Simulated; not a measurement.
# Sn3GeO4: the cell at several levels of theory

Aim: relax Sn3GeO4 (litharge host) with PBE-D3(BJ) and r2SCAN+rVV10 and see how far the functionals disagree on the cell. This is a trial cell built on a prototype, not taken from a measured structure, and it needn't be the compound's ground state.

The runs shown are made with an electronic-structure code. PAW datasets, plane waves, zero pressure. The calculation is spin-unpolarised, and the structure need not be a phase that has been made.

## Step 1: The cell

The symmetry is Pmm2 (No. 25, orthorhombic); conventional cell a = 3.764 Å, b = 7.529 Å, c = 4.824 Å, 17.09 Å³ an atom. Around Ge lie 4 O at 2.20 Å; around Sn lie 4 O at 2.20 Å; around O lie 1 Ge at 2.20 Å and 3 Sn at 2.20 Å; around O lie 2 Ge at 2.20 Å and 2 Sn at 2.20 Å.

Coordinates:

```cif
data_structure
_symmetry_space_group_name_H-M 'Pmm2'
_symmetry_Int_Tables_number 25
_cell_length_a 3.7643
_cell_length_b 7.5286
_cell_length_c 4.8236
_cell_angle_alpha 90.000
_cell_angle_beta 90.000
_cell_angle_gamma 90.000
_cell_volume 136.70
loop_
_atom_site_label
_atom_site_type_symbol
_atom_site_symmetry_multiplicity
_atom_site_Wyckoff_symbol
_atom_site_fract_x
_atom_site_fract_y
_atom_site_fract_z
_atom_site_occupancy
Ge1 Ge 1 c 0.50000 0.00000 0.76463 1
Sn1 Sn 2 g 0.00000 0.25000 0.23537 1
O1 O 2 h 0.50000 0.25000 0.00000 1
O2 O 1 a 0.00000 0.00000 0.00000 1
Sn2 Sn 1 d 0.50000 0.50000 0.76463 1
O3 O 1 b 0.00000 0.50000 0.00000 1
```

## Step 2: PBE-D3(BJ): cell and atoms

The input, input.yaml:

```yaml
crystal:
  lattice:
    - [3.76429053, 0.0, 0.0]
    - [0.0, 7.52858106, 0.0]
    - [0.0, 0.0, 4.82360556]
  atoms:
    - { symbol: Ge, position: [0.5, 0.0, 0.76462614] }
    - { symbol: Sn, position: [0.0, 0.25, 0.23537386] }
    - { symbol: O, position: [0.5, 0.25, 0.0] }
    - { symbol: O, position: [0.0, 0.0, 0.0] }
    - { symbol: Sn, position: [0.5, 0.5, 0.76462614] }
    - { symbol: Sn, position: [0.0, 0.75, 0.23537386] }
    - { symbol: O, position: [0.5, 0.75, 0.0] }
    - { symbol: O, position: [0.0, 0.5, 0.0] }
kpoints:
  mp_grid: { grid: [6, 4, 6] }
hamiltonian:
  xc: pbe
  dispersion: d3bj
scf:
  occupations: { method: fermi_dirac, width: 0.02 }
relax:
  f_tol: 0.005
  cell: {}
```

Run with:

```console
dft run input.yaml --threads 2 --pin off --max-ram 29491MiB --backend cpu --events-out ev --progress --plain --runs-dir out
```

Output:

```text
Engine: dft, x86_64-unknown-linux-gnu
Pseudopotentials: kind: paw
Pseudopotential: Ge, paw, valence charge 14, recommended cutoff 420 eV (normal), Ge.paw
Pseudopotential: Sn, paw, valence charge 14, recommended cutoff 420 eV (normal), Sn.paw
Pseudopotential: O, paw, valence charge 6, recommended cutoff 420 eV (normal), O.paw
Functional definition: PBE
  parameter kappa = 0.804
  parameter beta = 0.06672455060314922
  exchange = pbe_x(kappa = kappa, mu = beta*pi^2/3)
  correlation = pbe_c(beta = beta)
Crystal: 8 atoms, lattice volume = 136.700 Å³
Basis set: ecut = 420 eV, 2665 PW (Γ), exchange–correlation on 54×108×72 points (8 copies of the dense FFT grid, shifted against one another)
Bands: 48, of which v1, the nominal top of the filled ones, is band 40 counted from 1 (39 counted from 0)
Symmetry: 4 space group operations
Space group: Pmm2 (ITA 25), of the structure as read, at distance tolerance 5.2e-5 Å
k-points: 48 of 144 (time reversal used)
Non-local potential: Ge, projectors of the file, l = 0: 2, l = 1: 2, l = 2: 3, l = 3: 1
Non-local potential: Sn, projectors of the file, l = 0: 2, l = 1: 2, l = 2: 2, l = 3: 2
Non-local potential: O, projectors of the file, l = 0: 2, l = 1: 2, l = 2: 1
PAW form: soft (Blöchl's): semilocal exchange-correlation on the pseudo side does not see the compensation charge
PAW one-centre angular grid: Ge, 590 points (default); XC on 64 Gauss nodes
PAW one-centre angular grid: Sn, 590 points (default); XC on 64 Gauss nodes
PAW one-centre angular grid: O, 110 points (default); XC on 64 Gauss nodes
Initial density: superposition of atomic densities (neutral atoms: chi_scale 0, normalization atom), corrected by the library's trained network
Initial wavefunctions: pseudopotential atomic-orbital guess
Functional: x = pbe(κ = 0.804, μ = 0.2195149727645171), c = pbe(β = 0.06672455060314922)
SCF iter   1: F=—  HF=-24638.629951 eV  |F-HF|=—  |Δ(HF+E_count)|=         —  Δρ=1.86e-3  dr2=3.61e-3  ethr=1.77e-3  ⟨swp⟩=6.4  Hψ=9765  notcnv=0
preconditioner: auto → Resta (q_TF=auto, 2.495 Å⁻¹)  ε∞=3.3  [insulator: Δε(μ)=0.370 eV  Ē_g=18.543 eV  σ=0.020 eV  W_gap=1.00  n_scr=36 (ndim 8)  ℏωp=28.4 eV  f_vac=0.023  D(μ)=0.00/eV (n_scr^D=0)  ε∞_Penn≈3.3]
SCF iter   2: F=—  HF=-24638.630385 eV  |F-HF|=—  |Δ(HF+E_count)|=   4.34e-4  Δρ=1.15e-3  dr2=1.15e-3  ethr=4.51e-6  ⟨swp⟩=2.1  Hψ=4858  notcnv=0  defer=130
SCF iter   3: F=—  HF=-24638.631004 eV  |F-HF|=—  |Δ(HF+E_count)|=   6.19e-4  Δρ=6.77e-4  dr2=6.18e-4  ethr=1.44e-6  ⟨swp⟩=2.0  Hψ=4323  notcnv=0  defer=130
SCF iter   4: F=—  HF=-24638.630917 eV  |F-HF|=—  |Δ(HF+E_count)|=   8.66e-5  Δρ=1.68e-4  dr2=3.10e-5  ethr=7.72e-7  ⟨swp⟩=2.0  Hψ=4085  notcnv=0  defer=130
SCF iter   5: F=—  HF=-24638.630898 eV  |F-HF|=—  |Δ(HF+E_count)|=   1.93e-5  Δρ=7.65e-5  dr2=6.88e-6  ethr=3.87e-8  ⟨swp⟩=2.0  Hψ=4085  notcnv=0  defer=130
SCF iter   6: F=—  HF=-24638.630900 eV  |F-HF|=—  |Δ(HF+E_count)|=   2.28e-6  Δρ=3.28e-5  dr2=1.47e-6  ethr=8.60e-9  ⟨swp⟩=2.0  Hψ=2946  notcnv=0  defer=130
SCF iter   7: F=—  HF=-24638.630901 eV  |F-HF|=—  |Δ(HF+E_count)|=   1.07e-6  Δρ=1.92e-5  dr2=4.85e-7  ethr=1.84e-9  ⟨swp⟩=2.0  Hψ=3029  notcnv=0  defer=130
SCF iter   8: F=-24638.630901 eV  HF=-24638.630901 eV  |F-HF|=1.40e-8  |Δ(HF+E_count)|=   3.96e-8  Δρ=5.06e-6  dr2=3.66e-8  ethr=1.25e-10  ⟨swp⟩=4.0  Hψ=8749  notcnv=0
WARN: dispersion: an atom stands within reach of a switch of its C6 between two reference coordination numbers of its element: through that C6 alone, e_disp changes by 0.025 eV or more while the distances to its neighbours run over a stretch of 0.05 Å that contains this geometry (sites counted from 0 in the run's list of atoms or, in a supercell that it derives, in that cell's: here a list of 8) — site 0 (Ge): coordination number 3.843 (about 3.31 to 4.38 with every neighbour 0.05 Å farther or nearer), switch near 3.408 between the references 3.897 (weight 0.97) and 2.919 (weight 0.03), e_disp changing by some 0.05 eV. This is how the published method behaves, and the energy and the forces stay consistent. Where you compare this geometry's total energy with another's, compare their components.e_disp too, and, where the geometries are yours to choose, keep both on one side of the switch, which a site's coordination number tells: a relaxation that ends in reach of it can search the other side under relax.adjacent_minimum: search, except where no move that the cell, the constraints and the symmetry allow carries the atom there
SCF 1 converged in 8 iterations: F = -24638.630901 eV  dr2 = 3.66e-8
relax step   1: F+E_penalty+E_count = -24638.63090122 eV  Δ(F+E_penalty+E_count) = +0.000e0 eV  max|allowed force component| = 1.215e0 eV/Å  Δτ_max = 0.0000 Å  P = +1.055 GPa  Ω = 136.700 Å³  (8 SCF iters, dr2 threshold 1.00e-7 eV, accepted)
Crystal: 8 atoms, lattice volume = 132.590 Å³
Basis set: ecut = 420 eV, 2579 PW (Γ), exchange–correlation on 54×108×72 points (8 copies of the dense FFT grid, shifted against one another)
Initial density: handed on by an earlier stage of this run
Initial wavefunctions: those handed on with the density
iter 1 solved again at ethr=8.67e-5 eV; its pass at ethr=3.10e-3 eV (dr2=6.94e-2 eV) is discarded
SCF iter   1: F=—  HF=-24638.811934 eV  |F-HF|=—  |Δ(HF+E_count)|=         —  Δρ=7.60e-3  dr2=7.16e-2  ethr=8.67e-5  ⟨swp⟩=2.7  Hψ=12529  notcnv=0
preconditioner: auto → Resta (q_TF=auto, 2.508 Å⁻¹)  ε∞=3.4  [insulator: Δε(μ)=0.192 eV  Ē_g=18.502 eV  σ=0.020 eV  W_gap=0.98  n_scr=38 (ndim 8)  ℏωp=28.8 eV  f_vac=0.014  D(μ)=0.02/eV (n_scr^D=0)  ε∞_Penn≈3.4]
SCF iter   2: F=—  HF=-24638.797342 eV  |F-HF|=—  |Δ(HF+E_count)|=   1.46e-2  Δρ=3.37e-3  dr2=1.27e-2  ethr=8.67e-5  ⟨swp⟩=3.1  Hψ=4053  notcnv=0
SCF iter   3: F=—  HF=-24638.795230 eV  |F-HF|=—  |Δ(HF+E_count)|=   2.11e-3  Δρ=2.01e-3  dr2=4.06e-3  ethr=1.59e-5  ⟨swp⟩=2.0  Hψ=3341  notcnv=0
SCF iter   4: F=—  HF=-24638.794731 eV  |F-HF|=—  |Δ(HF+E_count)|=   4.99e-4  Δρ=6.34e-4  dr2=6.60e-4  ethr=5.08e-6  ⟨swp⟩=2.0  Hψ=3503  notcnv=0
SCF iter   5: F=—  HF=-24638.794696 eV  |F-HF|=—  |Δ(HF+E_count)|=   3.55e-5  Δρ=3.52e-4  dr2=1.56e-4  ethr=8.25e-7  ⟨swp⟩=2.0  Hψ=3154  notcnv=0
SCF iter   6: F=—  HF=-24638.794681 eV  |F-HF|=—  |Δ(HF+E_count)|=   1.47e-5  Δρ=9.27e-5  dr2=1.09e-5  ethr=1.95e-7  ⟨swp⟩=2.0  Hψ=3166  notcnv=0
SCF iter   7: F=—  HF=-24638.794688 eV  |F-HF|=—  |Δ(HF+E_count)|=   7.48e-6  Δρ=2.60e-5  dr2=9.80e-7  ethr=1.36e-8  ⟨swp⟩=2.0  Hψ=3148  notcnv=0
SCF iter   8: F=-24638.794689 eV  HF=-24638.794690 eV  |F-HF|=4.63e-7  |Δ(HF+E_count)|=   1.19e-6  Δρ=2.29e-5  dr2=6.24e-7  ethr=1.00e-9  ⟨swp⟩=5.0  Hψ=8504  notcnv=0
SCF 2 converged in 8 iterations: F = -24638.794689 eV  dr2 = 6.24e-7
relax step   2: F+E_penalty+E_count = -24638.79468904 eV  Δ(F+E_penalty+E_count) = -1.638e-1 eV  max|allowed force component| = 6.287e-1 eV/Å  Δτ_max = 0.1106 Å  P = -0.469 GPa  Ω = 132.590 Å³  energy of the carried Pulay correction = +1.202e-2 eV  (8 SCF iters, dr2 threshold 8.00e-7 eV, accepted)
Crystal: 8 atoms, lattice volume = 134.650 Å³
Basis set: ecut = 420 eV, 2643 PW (Γ), exchange–correlation on 54×108×72 points (8 copies of the dense FFT grid, shifted against one another)
iter 1 solved again at ethr=2.46e-5 eV; its pass at ethr=3.10e-3 eV (dr2=1.97e-2 eV) is discarded
SCF iter   1: F=—  HF=-24638.849962 eV  |F-HF|=—  |Δ(HF+E_count)|=         —  Δρ=4.59e-3  dr2=2.04e-2  ethr=2.46e-5  ⟨swp⟩=2.9  Hψ=11689  notcnv=0
preconditioner: auto → Resta (q_TF=auto, 2.502 Å⁻¹)  ε∞=3.4  [insulator: Δε(μ)=0.442 eV  Ē_g=18.595 eV  σ=0.020 eV  W_gap=1.00  n_scr=38 (ndim 8)  ℏωp=28.6 eV  f_vac=0.015  D(μ)=0.00/eV (n_scr^D=0)  ε∞_Penn≈3.4]
SCF iter   2: F=—  HF=-24638.846619 eV  |F-HF|=—  |Δ(HF+E_count)|=   3.34e-3  Δρ=2.20e-3  dr2=3.70e-3  ethr=2.46e-5  ⟨swp⟩=3.0  Hψ=4399  notcnv=0
SCF iter   3: F=—  HF=-24638.846486 eV  |F-HF|=—  |Δ(HF+E_count)|=   1.34e-4  Δρ=1.29e-3  dr2=1.84e-3  ethr=4.62e-6  ⟨swp⟩=2.2  Hψ=3650  notcnv=0
SCF iter   4: F=—  HF=-24638.846245 eV  |F-HF|=—  |Δ(HF+E_count)|=   2.41e-4  Δρ=3.11e-4  dr2=1.35e-4  ethr=2.30e-6  ⟨swp⟩=2.0  Hψ=3325  notcnv=0
SCF iter   5: F=—  HF=-24638.846188 eV  |F-HF|=—  |Δ(HF+E_count)|=   5.73e-5  Δρ=1.11e-4  dr2=1.56e-5  ethr=1.68e-7  ⟨swp⟩=2.0  Hψ=2947  notcnv=0
SCF iter   6: F=—  HF=-24638.846190 eV  |F-HF|=—  |Δ(HF+E_count)|=   2.03e-6  Δρ=4.79e-5  dr2=3.06e-6  ethr=1.95e-8  ⟨swp⟩=2.0  Hψ=4224  notcnv=0
SCF iter   7: F=-24638.846190 eV  HF=-24638.846190 eV  |F-HF|=1.21e-7  |Δ(HF+E_count)|=   7.62e-7  Δρ=1.50e-5  dr2=2.76e-7  ethr=1.00e-9  ⟨swp⟩=5.0  Hψ=8487  notcnv=0
SCF 3 converged in 7 iterations: F = -24638.846190 eV  dr2 = 2.76e-7
relax step   3: F+E_penalty+E_count = -24638.84619050 eV  Δ(F+E_penalty+E_count) = -5.150e-2 eV  max|allowed force component| = 3.257e-1 eV/Å  Δτ_max = 0.0499 Å  P = -0.128 GPa  Ω = 134.650 Å³  energy of the carried Pulay correction = +5.949e-3 eV  (7 SCF iters, dr2 threshold 8.00e-7 eV, accepted)
[... from here on, the SCF cycles and remarks between the steps are left out ...]
relax step   4: F+E_penalty+E_count = -24638.85954868 eV  Δ(F+E_penalty+E_count) = -1.336e-2 eV  max|allowed force component| = 2.369e-1 eV/Å  Δτ_max = 0.0447 Å  P = -0.398 GPa  Ω = 134.288 Å³  energy of the carried Pulay correction = +7.007e-3 eV  (7 SCF iters, dr2 threshold 8.00e-7 eV, accepted)
relax step   5: F+E_penalty+E_count = -24638.86796552 eV  Δ(F+E_penalty+E_count) = -8.417e-3 eV  max|allowed force component| = 2.382e-2 eV/Å  Δτ_max = 0.0114 Å  P = +0.189 GPa  Ω = 133.576 Å³  energy of the carried Pulay correction = +9.100e-3 eV  (6 SCF iters, dr2 threshold 8.00e-7 eV, accepted)
relax step   6: F+E_penalty+E_count = -24638.86806067 eV  Δ(F+E_penalty+E_count) = -9.515e-5 eV  max|allowed force component| = 1.909e-2 eV/Å  Δτ_max = 0.0031 Å  P = +0.065 GPa  Ω = 133.753 Å³  energy of the carried Pulay correction = +8.578e-3 eV  (5 SCF iters, dr2 threshold 3.75e-7 eV, accepted)
relax step   7: F+E_penalty+E_count = -24638.86965901 eV  Δ(F+E_penalty+E_count) = -1.598e-3 eV  max|allowed force component| = 4.640e-3 eV/Å  Δτ_max = 0.0171 Å  P = +0.020 GPa  Ω = 133.706 Å³  energy of the carried Pulay correction = +8.719e-3 eV  (6 SCF iters, dr2 threshold 9.42e-8 eV, accepted)
relax step   8: F+E_penalty+E_count = -24638.86952283 eV  Δ(F+E_penalty+E_count) = +1.362e-4 eV  max|allowed force component| = 1.337e-3 eV/Å  Δτ_max = 0.0052 Å  P = -0.001 GPa  Ω = 133.797 Å³  energy of the carried Pulay correction = +8.450e-3 eV  (6 SCF iters, dr2 threshold 8.26e-9 eV, accepted)
relax step   9: F+E_penalty+E_count = -24638.86530653 eV  Δ(F+E_penalty+E_count) = +4.216e-3 eV  max|allowed force component| = 2.066e-3 eV/Å  Δτ_max = 0.0000 Å  P = -0.068 GPa  Ω = 133.797 Å³  stress off target by 1.80e-1 GPa  SCF on the basis re-selected at this cell (its energy is not comparable with the rows above)  (7 SCF iters)
relax step  10: F+E_penalty+E_count = -24638.86856719 eV  Δ(F+E_penalty+E_count) = -3.261e-3 eV  max|allowed force component| = 3.587e-2 eV/Å  Δτ_max = 0.0197 Å  P = +0.008 GPa  Ω = 132.925 Å³  energy of the carried Pulay correction = +2.402e-3 eV  (7 SCF iters, dr2 threshold 8.11e-8 eV, accepted)
relax step  11: F+E_penalty+E_count = -24638.86783818 eV  Δ(F+E_penalty+E_count) = +7.290e-4 eV  max|allowed force component| = 3.784e-3 eV/Å  Δτ_max = 0.0051 Å  P = +0.012 GPa  Ω = 133.308 Å³  energy of the carried Pulay correction = +1.334e-3 eV  (6 SCF iters, dr2 threshold 8.04e-8 eV, accepted)
iter 1 solved again at ethr=1.01e-7 eV; its pass at ethr=3.10e-3 eV (dr2=8.05e-5 eV) is discarded
SCF iter   1: F=—  HF=-24638.866634 eV  |F-HF|=—  |Δ(HF+E_count)|=         —  Δρ=1.52e-4  dr2=1.40e-6  ethr=1.01e-7  ⟨swp⟩=3.1  Hψ=15619  notcnv=0
preconditioner: auto → Resta (q_TF=auto, 2.506 Å⁻¹)  ε∞=3.4  [insulator: Δε(μ)=0.200 eV  Ē_g=18.595 eV  σ=0.020 eV  W_gap=0.99  n_scr=36 (ndim 8)  ℏωp=28.8 eV  f_vac=0.014  D(μ)=0.01/eV (n_scr^D=0)  ε∞_Penn≈3.4]
SCF iter   2: F=—  HF=-24638.866814 eV  |F-HF|=—  |Δ(HF+E_count)|=   1.80e-4  Δρ=7.67e-5  dr2=3.63e-7  ethr=1.75e-9  ⟨swp⟩=2.0  Hψ=3042  notcnv=0
SCF iter   3: F=—  HF=-24638.866901 eV  |F-HF|=—  |Δ(HF+E_count)|=   8.71e-5  Δρ=1.39e-5  dr2=1.91e-7  ethr=4.54e-10  ⟨swp⟩=2.0  Hψ=3264  notcnv=0
SCF iter   4: F=—  HF=-24638.866901 eV  |F-HF|=—  |Δ(HF+E_count)|=   4.20e-7  Δρ=1.53e-6  dr2=1.48e-9  ethr=2.39e-10  ⟨swp⟩=2.0  Hψ=3016  notcnv=0
SCF iter   5: F=—  HF=-24638.866901 eV  |F-HF|=—  |Δ(HF+E_count)|=   1.62e-9  Δρ=7.85e-7  dr2=4.74e-10  ethr=1.84e-12  ⟨swp⟩=2.0  Hψ=3264  notcnv=0
SCF iter   6: F=-24638.866901 eV  HF=-24638.866901 eV  |F-HF|=8.00e-11  |Δ(HF+E_count)|=  6.48e-10  Δρ=3.09e-7  dr2=7.88e-11  ethr=1.00e-12  ⟨swp⟩=4.0  Hψ=8721  notcnv=0
SCF 12 converged in 6 iterations: F = -24638.866901 eV  dr2 = 7.88e-11
relax step  12: F+E_penalty+E_count = -24638.86690120 eV  Δ(F+E_penalty+E_count) = +9.370e-4 eV  max|allowed force component| = 3.956e-3 eV/Å  Δτ_max = 0.0000 Å  P = +0.004 GPa  Ω = 133.308 Å³  stress off target by 4.88e-2 GPa  SCF on the basis re-selected at this cell (its energy is not comparable with the rows above)  (6 SCF iters)
basis re-selected at this cell: Δ(F+E_penalty+E_count) = +9.370e-4 eV, ΔP = -0.008 GPa vs the last step (what re-selecting the basis moved, of the pressure what is left beyond the Pulay correction that the steps carried, after the strain that the cell walked since its last selection, with what the two solves' SCF thresholds leave and, on support functions, any second-order correction that the steps lacked; it is no measure of the basis error at this ecutwfc). This SCF's stress stands 4.88e-2 GPa from its target on what of the cell is left free (relax.cell.stress_tol is 5.00e-2 GPa) and its largest allowed force component is 3.96e-3 eV/Å (relax.f_tol is 5.00e-3 eV/Å): within both
SCF converged after 6 iterations
Free energy (F): -24638.866901 eV
Harris-Foulkes:  -24638.866901 eV  (|F-HF|=8.00e-11)
Internal energy: -24638.866868 eV  (E = F + TS)
E sigma→0 (E₀):  -24638.866885 eV
Entropy (-TS):   -0.000033 eV (-0.004 meV/atom)
Fermi energy:    9.730591 eV
--- Per-component energies (eV) ---
  E_band       = -418.889893
  E_kinetic    = 1370.583200
  E_local      = -6681.912191  (includes V_loc(G=0)·N_el)
  E_nonlocal   = 512.125369
  E_hartree    = 3312.185296
  E_xc         = -1518.472877
  E_vxc        = -729.135909  (∫ρ·V_xc dr)
  E_paw        = -15057.847095  (= ΣΔE_a)
  E_vpaw       = -1514.931129  (= ΣTr[D̂ρ^β])
  E_aug_tail   = 0.009920  (compensation charges beyond the density's cutoff)
  E_ewald      = -6573.723984
  E_disp       = -1.814507  (pairwise vdW)
  E_smearing   = -0.000033  (= −TS)
  E_closure    = 0.000000  (closes the sum)
  Σ components = -24638.866901   (vs F -24638.866901, Δ=0.00e0)
--- Forces (eV/Å), atoms counted from 1 ---
  atom   1  Ge     0.00000000     0.00000000    -0.00061837
  atom   2  Sn     0.00000000    -0.00294212     0.00244831
  atom   3  O      0.00000000     0.00048637     0.00073806
  atom   4  O      0.00000000     0.00000000     0.00031602
  atom   5  Sn     0.00000000     0.00000000    -0.00395633
  atom   6  Sn     0.00000000     0.00294212     0.00244831
  atom   7  O      0.00000000    -0.00048637     0.00073806
  atom   8  O      0.00000000     0.00000000    -0.00211271
  max |Σ_I F_I| component: 1.35e-6 eV/Å
--- Stress (GPa, compression-positive) ---
        0.048762       0.000000       0.000000
        0.000000      -0.044269       0.000000
        0.000000       0.000000       0.007289
  P = ⅓ Tr σ = 0.0039 GPa (0.039 kbar)
--- Relaxed structure (10 steps of the walk, 10 accepted, 2 SCFs on fresh bases) ---
  F+E_penalty+E_count = -24638.86690120 eV   max|allowed force component| = 3.956e-3 eV/Å   (the final SCF, on the basis selected at the relaxed cell)
  cell:  # Å, volume = 133.3082 Å³
    - [3.8812413519819278, 0.0, 0.0]
    - [0.0, 7.34638222464397, 0.0]
    - [0.0, 0.0, 4.675335216245208]
  atoms:
    - { symbol: Ge, position: [0.5, 3.9603159620295523e-20, 0.7795699221802176] }
    - { symbol: Sn, position: [7.994243574246795e-37, 0.24343763458482737, 0.24772911088695582] }
    - { symbol: O, position: [0.5, 0.23781699527557232, 0.004480994641904476] }
    - { symbol: O, position: [7.994243574246795e-37, 3.9603159620295523e-20, -0.028480437636644335] }
    - { symbol: Sn, position: [0.5, 0.49999999999999994, 0.7500200244704148] }
    - { symbol: Sn, position: [7.994243574246795e-37, 0.7565623654151724, 0.24772911088695582] }
    - { symbol: O, position: [0.5, 0.7621830047244273, 0.004480994641904476] }
    - { symbol: O, position: [7.994243574246795e-37, 0.49999999999999994, -0.005529720071708788] }
```

It took 1.9 min on 2 threads of AMD EPYC 7R13 (Zen 3), shared host; peak memory 0.7 GiB.

Step by step:

| step | energy change (meV/atom) | largest force (eV/Å) | pressure (GPa) | volume (Å³/atom) |
| --- | --- | --- | --- | --- |
| 1 | 0.0 | 1.2150 | 1.05 | 17.087 |
| 2 | -20.5 | 0.6287 | -0.47 | 16.574 |
| 3 | -26.9 | 0.3257 | -0.13 | 16.831 |
| 4 | -28.6 | 0.2369 | -0.40 | 16.786 |
| 5 | -29.6 | 0.0238 | 0.19 | 16.697 |
| 6 | -29.6 | 0.0191 | 0.07 | 16.719 |
| 7 | -29.8 | 0.0046 | 0.02 | 16.713 |
| 8 | -29.8 | 0.0013 | 0.00 | 16.725 |
| 9 | -29.3 | 0.0021 | -0.07 | 16.725 |
| 10 | -29.7 | 0.0359 | 0.01 | 16.616 |
| 11 | -29.6 | 0.0038 | 0.01 | 16.664 |
| 12 | -29.5 | 0.0040 | 0.00 | 16.664 |

Steps 9, 12 solve the same cell on a plane-wave basis chosen anew, so the energy can jump there without a move.

The table lists every geometry solved, with passes on a fresh basis, whose energies don't compare exactly with the rows above.

|  | before | after | change |
| --- | --- | --- | --- |
| a (Å) | 3.764 | 3.881 | +3.11 % |
| b (Å) | 7.529 | 7.346 | -2.42 % |
| c (Å) | 4.824 | 4.675 | -3.07 % |
| volume (Å³/atom) | 17.087 | 16.664 | -2.48 % |
| shortest distance (Å) | 2.198 | 2.039 | -7.23 % |
| space group | Pmm2 | Pmm2 | same |

(Part 1 of 2 ends here.)
